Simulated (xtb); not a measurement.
**CH6B2ClN (SMILES BCNBCl): GFN2-xTB**

What is the energy change on altering one bond length of CH6B2ClN at GFN2-xTB? 

The results are computed with xtb 6.7.1.

16 further runs of the same task are left out: 16 set aside as unsound or not needed.

## (1) The system as given

The species is CH6B2ClN (11 atoms), meant as a singlet with charge 0. SMILES: `BCNBCl`. The coordinates come from a GFN2-xTB relaxation. This is one conformer, not always the lowest.

Bond lengths: B1–C2 1.569 Å, C2–N3 1.456 Å, N3–B4 1.376 Å, B4–Cl5 1.733 Å, B1–H6 1.167 Å, B1–H7 1.166 Å, C2–H8 1.094 Å, C2–H9 1.103 Å, N3–H10 1.011 Å, B4–H11 1.171 Å. Some angles: B1–C2–N3 116.9°, C2–N3–B4 127.5°, N3–B4–Cl5 118.2°, B1–C2–H8 111.2°, B1–C2–H9 107.3°, N3–C2–H8 107.5°, N3–C2–H9 108.6°, C2–B1–H6 121.2°, C2–B1–H7 118.2°, C2–N3–H10 112.4°.

## (2) Energy and forces at GFN2-xTB

Contents of in.coord:

```
$coord angs
    -0.6499900     1.1018100     1.4088400  B
    -0.7238000     0.3107600     0.0557700  C
     0.5412200    -0.0950300    -0.5409800  N
     0.8854600    -1.3426000    -1.0091100  B
     2.4789800    -1.5651600    -1.6517000  Cl
     0.3742000     1.4287400     1.8628100  H
    -1.6509100     1.3875100     1.9352800  H
    -1.3442100    -0.5846300     0.1542900  H
    -1.2657900     0.9451400    -0.6649500  H
     1.2155800     0.6576200    -0.5651000  H
     0.1392700    -2.2441600    -0.9851500  H
$end
```

Run with:

```
$ xtb --grad --gfn 2 --json -- in.coord > in.out
```

Log:

```text
* xtb version 6.7.1
   ID    Z sym.   atoms
    1    5 B      1, 4
    2    6 C      2
    3    7 N      3
    4   17 Cl     5
    5    1 H      6-11

           -------------------------------------------------
          |                Calculation Setup                |
           -------------------------------------------------

          program call               : xtb --grad --gfn 2 --json -- in.coord
          coordinate file            : in.coord
          omp threads                :                     1

           -------------------------------------------------
          |                 G F N 2 - x T B                 |
           -------------------------------------------------

      * Hamiltonian:
        H0-scaling (s, p, d)           1.850000    2.230000    2.230000
        zeta-weighting                 0.500000
      * Dispersion:
        s8                             2.700000
        a1                             0.520000
        a2                             5.000000
        s9                             5.000000
      * Repulsion:
        kExp                           1.500000    1.000000
        rExp                           1.000000
      * Coulomb:
        alpha                          2.000000
        third order                    shell-resolved
        anisotropic                    true
        a3                             3.000000
        a5                             4.000000
        cn-shift                       1.200000
        cn-exp                         4.000000
        max-rad                        5.000000

          ...................................................
          :                      SETUP                      :
          :.................................................:
          :  # basis functions                  32          :
          :  # atomic orbitals                  31          :
          :  # shells                           17          :
          :  # electrons                        28          :
          :  max. iterations                   250          :
          :  Hamiltonian                  GFN2-xTB          :
          :  restarted?                      false          :
          :  GBSA solvation                  false          :
          :  PC potential                    false          :
          :  electronic temp.          300.0000000     K    :
          :  accuracy                    1.0000000          :
          :  -> integral cutoff          0.2500000E+02      :
          :  -> integral neglect         0.1000000E-07      :
          :  -> SCF convergence          0.1000000E-05 Eh   :
          :  -> wf. convergence          0.1000000E-03 e    :
          :  Broyden damping             0.4000000          :
          :  net charge                          0          :
          :  unpaired electrons                  0          :
          ...................................................

 iter      E             dE          RMSdq      gap      omega  full diag
   1    -15.0929069 -0.150929E+02  0.100E+01    4.21       0.0  T
   2    -15.2994722 -0.206565E+00  0.666E+00    2.24       1.0  T
   3    -15.2951032  0.436904E-02  0.318E+00    3.27       1.0  T
   4    -15.3236434 -0.285403E-01  0.102E+00    3.04       1.0  T
   5    -15.3306978 -0.705442E-02  0.463E-01    3.18       1.0  T
   6    -15.3316023 -0.904475E-03  0.181E-01    3.20       1.0  T
   7    -15.3317273 -0.125016E-03  0.104E-01    3.14       1.0  T
   8    -15.3317388 -0.114736E-04  0.816E-02    3.16       1.0  T
   9    -15.3317772 -0.384249E-04  0.376E-02    3.14       1.0  T
  10    -15.3317755  0.171962E-05  0.328E-02    3.16       1.0  T
  11    -15.3317866 -0.110489E-04  0.836E-03    3.16       3.6  T
  12    -15.3317872 -0.590058E-06  0.469E-03    3.15       6.4  T
  13    -15.3317874 -0.277633E-06  0.962E-04    3.15      31.3  T
  14    -15.3317874  0.796497E-08  0.963E-04    3.15      31.3  T

   *** convergence criteria satisfied after 14 iterations ***

         #    Occupation            Energy/Eh            Energy/eV
      -------------------------------------------------------------
         1        2.0000           -1.0236470             -27.8549
       ...           ...                  ...                  ...
         8        2.0000           -0.4821955             -13.1212
         9        2.0000           -0.4553397             -12.3904
        10        2.0000           -0.4498967             -12.2423
        11        2.0000           -0.4408632             -11.9965
        12        2.0000           -0.4290537             -11.6751
        13        2.0000           -0.3980656             -10.8319
        14        2.0000           -0.3931497             -10.6981 (HOMO)
        15                         -0.2772864              -7.5453 (LUMO)
        16                         -0.1925250              -5.2389
        17                         -0.0245978              -0.6693
        18                          0.0217290               0.5913
        19                          0.0518101               1.4098
       ...                                ...                  ...
        31                          0.5077365              13.8162
      -------------------------------------------------------------
                  HL-Gap            0.1158632 Eh            3.1528 eV
             Fermi-level           -0.3352180 Eh           -9.1217 eV

 SCC (total)                   0 d,  0 h,  0 min,  0.008 sec
 SCC setup                      ...        0 min,  0.000 sec (  1.165%)
 Dispersion                     ...        0 min,  0.000 sec (  1.350%)
 classical contributions        ...        0 min,  0.000 sec (  0.135%)
 integral evaluation            ...        0 min,  0.001 sec ( 11.179%)
 iterations                     ...        0 min,  0.005 sec ( 59.471%)
 molecular gradient             ...        0 min,  0.002 sec ( 25.328%)
 printout                       ...        0 min,  0.000 sec (  1.212%)

         :::::::::::::::::::::::::::::::::::::::::::::::::::::
         ::                     SUMMARY                     ::
         :::::::::::::::::::::::::::::::::::::::::::::::::::::
         :: total energy             -15.191487101913 Eh    ::
         :: gradient norm              0.000429371929 Eh/a0 ::
         :: HOMO-LUMO gap              3.152799064328 eV    ::
         ::.................................................::
         :: SCC energy               -15.331786890022 Eh    ::
         :: -> isotropic ES            0.055803122425 Eh    ::
         :: -> anisotropic ES          0.003911485257 Eh    ::
         :: -> anisotropic XC          0.001635840363 Eh    ::
         :: -> dispersion             -0.005589694000 Eh    ::
         :: repulsion energy           0.140299788109 Eh    ::
         :: add. restraining           0.000000000000 Eh    ::
         :: total charge               0.000000000000 e     ::
         :::::::::::::::::::::::::::::::::::::::::::::::::::::

           -------------------------------------------------
          |                Property Printout                |
           -------------------------------------------------

    * Orbital Energies and Occupations

         #    Occupation            Energy/Eh            Energy/eV
      -------------------------------------------------------------
         1        2.0000           -1.0236470             -27.8549
         2        2.0000           -0.6421500             -17.4738
         3        2.0000           -0.5952920             -16.1987
         4        2.0000           -0.5538763             -15.0717
         5        2.0000           -0.5317031             -14.4684
         6        2.0000           -0.5232783             -14.2391
         7        2.0000           -0.4960476             -13.4981
         8        2.0000           -0.4821955             -13.1212
         9        2.0000           -0.4553397             -12.3904
        10        2.0000           -0.4498967             -12.2423
        11        2.0000           -0.4408632             -11.9965
        12        2.0000           -0.4290537             -11.6751
        13        2.0000           -0.3980656             -10.8319
        14        2.0000           -0.3931497             -10.6981 (HOMO)
        15                         -0.2772864              -7.5453 (LUMO)
        16                         -0.1925250              -5.2389
        17                         -0.0245978              -0.6693
        18                          0.0217290               0.5913
        19                          0.0518101               1.4098
        20                          0.0519327               1.4132
        21                          0.0594305               1.6172
        22                          0.0649021               1.7661
        23                          0.1156964               3.1483
        24                          0.1502237               4.0878
        25                          0.1802197               4.9040
       ...                                ...                  ...
        31                          0.5077365              13.8162
      -------------------------------------------------------------
                  HL-Gap            0.1158632 Eh            3.1528 eV
             Fermi-level           -0.3352180 Eh           -9.1217 eV

     #   Z          covCN         q      C6AA      α(0)
     1   5          2.781     0.233    17.827     7.059
     2   6          3.657    -0.081    22.359     6.787
     3   7          2.635    -0.235    26.157     7.596
     4   5          2.605     0.328    17.101     7.013
     5  17          0.850    -0.312   109.108    15.980
     6   1          0.940    -0.069     4.597     3.352
     7   1          0.940    -0.072     4.671     3.379
     8   1          0.924     0.065     2.137     2.286
     9   1          0.923     0.064     2.152     2.294
    10   1          0.860     0.172     1.262     1.760
    11   1          0.939    -0.093     5.302     3.600

 Mol. C6AA /au·bohr⁶  :       1539.666097
 Mol. C8AA /au·bohr⁸  :      42591.538220
 Mol. α(0) /au        :         61.105434

Wiberg/Mayer (AO) data.
largest (>0.10) Wiberg bond orders for each atom

 ---------------------------------------------------------------------------
     #   Z sym  total        # sym  WBO       # sym  WBO       # sym  WBO
 ---------------------------------------------------------------------------
     1   5      3.135 --     2      1.056     6      0.985     7      0.983
     2   6      3.945 --     1      1.056     3      1.000     8      0.943
                             9      0.923
     3   7      3.461 --     4      1.437     2      1.000    10      0.945
     4   5      3.426 --     3      1.437     5      0.986    11      0.962
     5  17      1.072 --     4      0.986
     6   1      0.995 --     1      0.985
     7   1      0.995 --     1      0.983
     8   1      0.996 --     2      0.943
     9   1      0.996 --     2      0.923
    10   1      0.970 --     3      0.945
    11   1      0.991 --     4      0.962
 ---------------------------------------------------------------------------

Topologies differ in total number of bonds
Writing topology from bond orders to xtbtopo.mol

molecular dipole:
                 x           y           z       tot (Debye)
 q only:       -1.104       0.844       0.621
   full:       -1.111       0.835       0.490       3.744
molecular quadrupole (traceless):
                xx          xy          yy          xz          yz          zz
 q only:       -3.002       5.110       1.894       5.147      -3.791       1.108
  q+dip:       -3.543       6.721       3.095       6.760      -4.280       0.448
   full:       -4.213       5.946       3.165       6.609      -5.563       1.048

           -------------------------------------------------
          | TOTAL ENERGY              -15.191487101913 Eh   |
          | GRADIENT NORM               0.000429371929 Eh/α |
          | HOMO-LUMO GAP               3.152799064328 eV   |
           -------------------------------------------------

------------------------------------------------------------------------
------------------------------------------------------------------------
 total:
 * wall-time:     0 d,  0 h,  0 min,  0.019 sec
 *  cpu-time:     0 d,  0 h,  0 min,  0.019 sec
 * ratio c/w:     1.000 speedup
 SCF:
 * wall-time:     0 d,  0 h,  0 min,  0.008 sec
 *  cpu-time:     0 d,  0 h,  0 min,  0.008 sec
 * ratio c/w:     1.000 speedup
```

Standard error:

```text
normal termination of xtb
```

Run time: 0.034 s. Hardware: 1 thread of Arm Neoverse N1, shared host.

[end of part 1 of 2]
